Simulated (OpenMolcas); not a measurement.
# SnH4 (SMILES [SnH4]): a chain of runs

We compute a single-point energy (singlet SnH4, HF/ANO-R2), then the energy (singlet SnH4, CASSCF(8,8)/ANO-R2), then a single-point energy (singlet SnH4, CASPT2(8,8)/ANO-R2), then a single-point energy (singlet SnH4, CASPT2(8,8)/ANO-R2) of H4Sn. 

The calculation is run with OpenMolcas 26.06.

**1. The structure to begin with**

The species is SnH4 (5 atoms), meant as a singlet with charge 0. As SMILES, `[SnH4]`. Geometry: a GFN2-xTB relaxation, a rough one for these elements and not checked as a minimum.

Bond lengths: Sn1–H2 1.639 Å, Sn1–H3 1.639 Å, Sn1–H4 1.639 Å, Sn1–H5 1.638 Å. Angles: H2–Sn1–H3 109.4°, H2–Sn1–H4 109.5°, H2–Sn1–H5 109.5°, H3–Sn1–H4 109.5°, H3–Sn1–H5 109.5°, H4–Sn1–H5 109.4°.

**2. The energy at HF/ANO-R2 (sfX2C, RICD fitting) (run 1)**

Input file step1.inp:

```
>>> EXPORT MOLCAS_PRINT=2
&GATEWAY
Coord
5
bohr
Sn    -0.00013228     0.00000000    -0.00039684
H      1.49583161    -1.55091713     2.22322499
H     -2.84127882     0.73304366     0.98919604
H     -0.21083674    -1.77078676    -2.53179837
H      1.55641623     2.58864133    -0.68022582
Basis = ANO-R2
Group = NoSym
RICD
&SEWARD
&SCF
PrOrbitals = 0
```

Run with:

```console
export MOLCAS_MEM=1860
pymolcas step1.inp > step1.log
```

The log of the run:

```text
--- Start Module: gateway ---
[...]
--- Stop Module: gateway /rc=_RC_ALL_IS_WELL_ ---
[...]
--- Start Module: seward ---
[...]
      Basis functions          124
--- Stop Module: seward /rc=_RC_ALL_IS_WELL_ ---
[...]
--- Start Module: scf ---
[...]
       Convergence after   9 Iterations
[...]
::    Total SCF energy                              -6176.1248068949
[...]
      Total spin, S                                     0.0000000000
[...]
      Total electronic charge=   54.000000
      Total            charge=   -0.000000
[...]
      Dipole Moment (debye):
      Origin of the operator (angstrom)=   -0.0001   -0.0000   -0.0002
                   X= -3.3356E-04               Y=  1.0320E-04               Z= -1.3947E-03           Total=  1.4378E-03
      Quadrupole Moment (debye*angstrom):
[...]
--- Stop Module: scf /rc=_RC_ALL_IS_WELL_ ---
[...]
```

Wall time 22 s (1 thread of Arm Neoverse V2, shared host); peak memory 0.29 GiB.

**3. A single-point energy at CASSCF(8,8)/ANO-R2 (sfX2C, RICD fitting) (run 2)**

Input file step2.inp:

```
&gateway
  coord
  5
  bohr
  Sn    -0.00013228     0.00000000    -0.00039684
  H      1.49583161    -1.55091713     2.22322499
  H     -2.84127882     0.73304366     0.98919604
  H     -0.21083674    -1.77078676    -2.53179837
  H      1.55641623     2.58864133    -0.68022582
  basis
  ANO-R2
  group
  NoSym
  ricd

&seward

&rasscf
  fileorb
  $CurrDir/step1.ScfOrb
  spin
  1
  nactel
  8 0 0
  inactive
  23
  ras2
  8
  orblisting
  Nothing
```

Run with:

```console
export MOLCAS_MEM=1860
pymolcas step2.inp > step2.log
```

The log of the run:

```text
--- Start Module: gateway ---
[...]
--- Stop Module: gateway /rc=_RC_ALL_IS_WELL_ ---
[...]
--- Start Module: seward ---
[...]
      Basis functions          124
--- Stop Module: seward /rc=_RC_ALL_IS_WELL_ ---
[...]
--- Start Module: rasscf ---
[...]
      Number of active orbitals                  8
[...]
      Spin quantum number                      0.0
[...]
      Active orbitals                            8
[...]
      Number of CSFs                          1764
[...]
      Number of root(s) required                 1
[...]
      Convergence after 15 iterations
[...]
      printout of CI-coefficients larger than  0.05 for root  1
      energy=   -6176.181925
      conf/sym  11111111     Coeff  Weight
             1  22220000  -0.97771 0.95593
            49  u22dud00   0.05067 0.00257
      Natural orbitals and occupation numbers for root  1
      sym 1:   1.987175   1.974409   1.974399   1.974395   0.032614   0.019016   0.019004   0.018987
      ************************************************************************************************************************
      *                                                    Final results                                                     *
[...]
::    RASSCF root number  1 Total energy:  -6176.18192525
[...]
      Total electronic charge=   54.000000
      Total            charge=   -0.000000
[...]
      Dipole Moment (debye):
      Origin of the operator (angstrom)=   -0.0001   -0.0000   -0.0002
                   X= -2.5783E-04               Y=  1.0233E-04               Z= -1.1736E-03           Total=  1.2059E-03
      Quadrupole Moment (debye*angstrom):
[...]
--- Stop Module: rasscf /rc=_RC_ALL_IS_WELL_ ---
[...]
```

Run time: 31 s. Hardware: 1 thread of Arm Neoverse V2, shared host; peak memory 0.3 GiB.

**4. The energy at CASPT2(8,8)/ANO-R2 (sfX2C, RICD fitting, ipea shift 0.25 Eh, pt2 variant SS) (run 3)**

Input file step3.input:

```
>>> EXPORT MOLCAS_PRINT=2
&GATEWAY
Coord
5
bohr
Sn    -0.00013228     0.00000000    -0.00039684
H      1.49583161    -1.55091713     2.22322499
H     -2.84127882     0.73304366     0.98919604
H     -0.21083674    -1.77078676    -2.53179837
H      1.55641623     2.58864133    -0.68022582
Basis=ANO-R2
Group=NoSym
RICD
&SEWARD
&RASSCF
FileOrb=$CurrDir/step2.RasOrb
Spin=1
Nactel=8 0 0
Inactive=23
Ras2=8
OrbListing=Nothing
&CASPT2
Imaginary=0.2
```

Run with:

```console
export MOLCAS_MEM=1860
pymolcas step3.input > step3.log
```

The log of the run:

```text
--- Start Module: gateway ---
[...]
--- Stop Module: gateway /rc=_RC_ALL_IS_WELL_ ---
[...]
      Basis functions          124
[...]
--- Start Module: rasscf ---
[...]
      Number of active orbitals                  8
[...]
      Spin quantum number                      0.0
[...]
      Active orbitals                            8
[...]
      Number of CSFs                          1764
[...]
      Number of root(s) required                 1
[...]
      Convergence after  5 iterations
[...]
      printout of CI-coefficients larger than  0.05 for root  1
      energy=   -6176.181925
      conf/sym  11111111     Coeff  Weight
             1  22220000  -0.97772 0.95593
            49  u22dud00   0.05068 0.00257
      Natural orbitals and occupation numbers for root  1
      sym 1:   1.987175   1.974410   1.974400   1.974396   0.032612   0.019015   0.019004   0.018987
      ************************************************************************************************************************
      *                                                    Final results                                                     *
[...]
::    RASSCF root number  1 Total energy:  -6176.18192525
[...]
      Total electronic charge=   54.000000
      Total            charge=   -0.000000
[...]
      Dipole Moment (debye):
      Origin of the operator (angstrom)=   -0.0001   -0.0000   -0.0002
                   X= -2.4892E-04               Y=  1.1125E-04               Z= -1.2111E-03           Total=  1.2414E-03
      Quadrupole Moment (debye*angstrom):
[...]
--- Stop Module: rasscf /rc=_RC_ALL_IS_WELL_ ---
[...]
--- Start Module: caspt2 ---
[...]
      E2 (Variational):          -0.5348059426
      Total energy:           -6176.7167311901
[...]
      Reference weight:           0.90555
[...]
::    CASPT2 Root  1     Total energy:  -6176.71673119
[...]
--- Stop Module: caspt2 /rc=_RC_ALL_IS_WELL_ ---
[...]
```

It took 30 s on 1 thread of Arm Neoverse V2, shared host; peak memory 0.29 GiB.

**5. The distorted shape: a single-point energy at CASPT2(8,8)/ANO-R2 (sfX2C, RICD fitting, ipea shift 0.25 Eh, pt2 variant SS) (run 4)**

Input file step4.input:

```
* H4Sn CASPT2

&GATEWAY
  COORD
  5
  angstrom
  Sn       0.082282       0.136956      -0.036177
  H        0.873912      -0.683754       1.140513
  H       -1.421188       0.524866       0.487493
  H       -0.029218      -0.800104      -1.375737
  H        0.823620       1.369850      -0.359960
  BASIS=ANO-R2
  GROUP=NoSym
  RICD

&SEWARD

&RASSCF
  FILEORB=$CurrDir/step2.RasOrb
  SPIN=1
  NACTEL=8 0 0
  INACTIVE=23
  RAS2=8
  ORBLISTING=Nothing

&CASPT2
  IMAGINARY=0.2
```

Run with:

```console
export MOLCAS_MEM=1860
pymolcas step4.input > step4.log
```

The log of the run:

```text
--- Start Module: gateway ---
[...]
--- Stop Module: gateway /rc=_RC_ALL_IS_WELL_ ---
[...]
      Basis functions          124
[...]
      Number of active orbitals                  8
[...]
      Spin quantum number                      0.0
[...]
      Active orbitals                            8
[...]
      Number of CSFs                          1764
[...]
      Number of root(s) required                 1
[...]
      Convergence after 11 iterations
[...]
      printout of CI-coefficients larger than  0.05 for root  1
      energy=   -6176.160941
      conf/sym  11111111     Coeff  Weight
             1  22220000  -0.97907 0.95858
            20  22200200   0.05393 0.00291
            29  22udud00   0.05255 0.00276
            67  22020002   0.05390 0.00291
            93  20220020   0.05654 0.00320
      Natural orbitals and occupation numbers for root  1
      sym 1:   1.988327   1.978382   1.974580   1.974573   0.030249   0.019179   0.015553   0.019157
      ************************************************************************************************************************
      *                                                    Final results                                                     *
[...]
::    RASSCF root number  1 Total energy:  -6176.16094085
[...]
      Total electronic charge=   54.000000
      Total            charge=   -0.000000
[...]
      Dipole Moment (debye):
      Origin of the operator (angstrom)=    0.0816    0.1358   -0.0359
                   X=  1.4854E-01               Y=  2.4759E-01               Z= -6.6106E-02           Total=  2.9620E-01
      Quadrupole Moment (debye*angstrom):
[...]
      E2 (Variational):          -0.5389184218
      Total energy:           -6176.6998592686
[...]
      Reference weight:           0.90517
[...]
::    CASPT2 Root  1     Total energy:  -6176.69985927
[...]
```

Wall time 35 s (1 thread of Arm Neoverse V2, shared host); peak memory 0.3 GiB.

**6. Overview of the runs**

| run | level | active rule | inactive | partner | energy (Eh) | dipole moment (D) of the reference | wall time |
| --- | --- | --- | --- | --- | --- | --- | --- |
| 1 | HF/ANO-R2 (sfX2C, RICD fitting) | – | – | base | -6176.124807 | 0.00 | 22 s |
| 2 | CASSCF(8,8)/ANO-R2 (sfX2C, RICD fitting) | frontier window | 23 | base | -6176.181925 | 0.00 | 31 s |
| 3 | CASPT2(8,8)/ANO-R2 (sfX2C, RICD fitting, ipea shift 0.25 Eh, pt2 variant SS) | frontier window | 23 | base | -6176.716731 | 0.00 | 30 s |
| 4 | CASPT2(8,8)/ANO-R2 (sfX2C, RICD fitting, ipea shift 0.25 Eh, pt2 variant SS) | frontier window | 23 | Sn1–H5 1.47 Å | -6176.699859 | 0.30 | 35 s |

**7. Outcome**

```
                                                          quantity           value
                                     distorted shape: total energy  -6176.69986 Eh
                   distorted shape: dipole moment (CASSCF density)          0.30 D
energy change with the Sn1–H5 bond shortened from 1.638 to 1.475 Å        0.459 eV
```

In words: With the Sn1–H5 bond shortened from 1.638 to 1.475 Å the energy rises by 0.46 eV (44.3 kJ/mol). The first shape isn't relaxed at this level, so the change isn't measured from a minimum. Below the HF energy at the same shape and in the same basis (ANO-R2): CASSCF(8,8) -57.1 mEh; CASPT2(8,8) -591.9 mEh. Active-space methods hold only the correlation inside their space unless a perturbation or CI step follows. All runs together took 2 min, the longest 35 s.
